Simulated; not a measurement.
A first try at a rigid scan of one bond length of CH₆AlFSi, SMILES C[SiH](F)[AlH2], using the program's Python interface.

`scan.py`
```python
'''Potential curve of CH6AlFSi along one bond.'''

import dft
import matplotlib.pyplot as plt
import numpy as np

GEOMETRY = '''
C    -0.90120   -0.37320   -1.18390
Si   -0.01430   -0.73640    0.36470
F     1.07340   -1.95490    0.03470
Al    1.19900    1.20400    1.11490
H    -1.48130   -1.24070   -1.56870
H    -1.68460    0.49200   -0.98800
H    -0.21250    0.01520   -1.97250
H    -0.91390   -1.16750    1.39400
H     0.80810    1.81240    2.60450
H     2.21060    1.89790    0.20320
'''

system = dft.Crystal.molecule()
for line in GEOMETRY.strip().splitlines():
    symbol, *xyz = line.split()
    system = system.atom(symbol, [float(v) for v in xyz])

symbols = [site.symbol for site in system.cartesian_sites]
start = np.array([site.position_ang for site in system.cartesian_sites])
axis = (start[3] - start[1]) / np.linalg.norm(start[3] - start[1])
moving = [3, 8, 9]
lengths, energies = [2.119, 2.216, 2.312, 2.408, 2.505, 2.601, 2.697, 2.842], []
for length in lengths:
    xyz = start.copy()
    xyz[moving] += (length - np.linalg.norm(start[3] - start[1])) * axis
    point = dft.Crystal.molecule()
    for symbol, place in zip(symbols, xyz):
        point = point.atom(symbol, place.tolist())
    model = (
        point.calculation()
        .basis(gaussian='def2-SVP')
        .functional('b3lyp')
        .spin('collinear', total=1)
    )
    summary = model.run().report
    energies.append(summary['free_energy_ev'])
    print(f'r = {length:6.3f} A  E = {energies[-1]:.5f} eV  <S^2> = {abs(summary["mean_field"]["state"]["spin_squared"]):.3f}')

# quartic fit about the minimum
fit = np.polynomial.Polynomial.fit(lengths, np.array(energies) - min(energies), 4).convert()
roots = [r.real for r in fit.deriv().roots() if abs(r.imag) < 1e-9 and fit.deriv(2)(r.real) > 0]
r_e = min(roots, key=lambda r: abs(r - lengths[int(np.argmin(energies))]))
print(f'minimum of the fit at {r_e:.4f} A, force constant {fit.deriv(2)(r_e):.2f} eV/A^2')
plt.figure(figsize=(4.5, 3))
plt.plot(lengths, np.array(energies) - min(energies), 'o-')
plt.xlabel('bond length (A)')
plt.ylabel('E - E(min) (eV)')
plt.tight_layout()
plt.savefig('scan.png', dpi=100)
```

```console
$ python scan.py
Traceback (most recent call last):
  File "scan.py", line 42, in <module>
    summary = model.run().report
              ~~~~~~~~~^^
  ...
dft.GaussianBasisError: a molecule whose nuclei and cores have a total charge of 48 cannot have a net charge of 0 together with 1 unpaired electrons
$ echo $?
1
```
(Library frames cut from the traceback.)

Why does it end like this?

The fault: the count of unpaired electrons doesn't fit the count of electrons. The correction:

The script, `scan.py`:
```python
'''Potential curve of CH6AlFSi along one bond.'''

import dft
import matplotlib.pyplot as plt
import numpy as np

GEOMETRY = '''
C    -0.90120   -0.37320   -1.18390
Si   -0.01430   -0.73640    0.36470
F     1.07340   -1.95490    0.03470
Al    1.19900    1.20400    1.11490
H    -1.48130   -1.24070   -1.56870
H    -1.68460    0.49200   -0.98800
H    -0.21250    0.01520   -1.97250
H    -0.91390   -1.16750    1.39400
H     0.80810    1.81240    2.60450
H     2.21060    1.89790    0.20320
'''

system = dft.Crystal.molecule()
for line in GEOMETRY.strip().splitlines():
    symbol, *xyz = line.split()
    system = system.atom(symbol, [float(v) for v in xyz])

symbols = [site.symbol for site in system.cartesian_sites]
start = np.array([site.position_ang for site in system.cartesian_sites])
axis = (start[3] - start[1]) / np.linalg.norm(start[3] - start[1])
moving = [3, 8, 9]
lengths, energies = [2.119, 2.216, 2.312, 2.408, 2.505, 2.601, 2.697, 2.842], []
for length in lengths:
    xyz = start.copy()
    xyz[moving] += (length - np.linalg.norm(start[3] - start[1])) * axis
    point = dft.Crystal.molecule()
    for symbol, place in zip(symbols, xyz):
        point = point.atom(symbol, place.tolist())
    model = (
        point.calculation()
        .basis(gaussian='def2-SVP')
        .functional('b3lyp')
    )
    summary = model.run().report
    energies.append(summary['free_energy_ev'])
    print(f'r = {length:6.3f} A  E = {energies[-1]:.5f} eV  <S^2> = {abs(summary["mean_field"]["state"]["spin_squared"]):.3f}')

# quartic fit about the minimum
fit = np.polynomial.Polynomial.fit(lengths, np.array(energies) - min(energies), 4).convert()
roots = [r.real for r in fit.deriv().roots() if abs(r.imag) < 1e-9 and fit.deriv(2)(r.real) > 0]
r_e = min(roots, key=lambda r: abs(r - lengths[int(np.argmin(energies))]))
print(f'minimum of the fit at {r_e:.4f} A, force constant {fit.deriv(2)(r_e):.2f} eV/A^2')
plt.figure(figsize=(4.5, 3))
plt.plot(lengths, np.array(energies) - min(energies), 'o-')
plt.xlabel('bond length (A)')
plt.ylabel('E - E(min) (eV)')
plt.tight_layout()
plt.savefig('scan.png', dpi=100)
```

With that change:

`python scan.py` gives:
```text
r =  2.119 A  E = -18319.95253 eV  <S^2> = 0.000
r =  2.216 A  E = -18320.37865 eV  <S^2> = 0.000
r =  2.312 A  E = -18320.62698 eV  <S^2> = 0.000
r =  2.408 A  E = -18320.74753 eV  <S^2> = 0.000
r =  2.505 A  E = -18320.77357 eV  <S^2> = 0.000
r =  2.601 A  E = -18320.73001 eV  <S^2> = 0.000
r =  2.697 A  E = -18320.63678 eV  <S^2> = 0.000
r =  2.842 A  E = -18320.43427 eV  <S^2> = 0.000
minimum of the fit at 2.4863 A, force constant 7.84 eV/A^2
```

Total energies depend on the basis set; only differences at equal settings carry meaning. The rest of the molecule is held rigid at a force-field or estimated start geometry, and the basis set is modest; single-reference methods fail as a bond breaks. b3lyp holds the VWN-RPA fit, as in Gaussian; the form of ORCA and Turbomole is b3lyp5. The orbitals are restricted, so S² is zero by construction. Run time: 22 s on 1 thread of Arm Neoverse V1, on a shared host, peak memory 0.29 GiB.
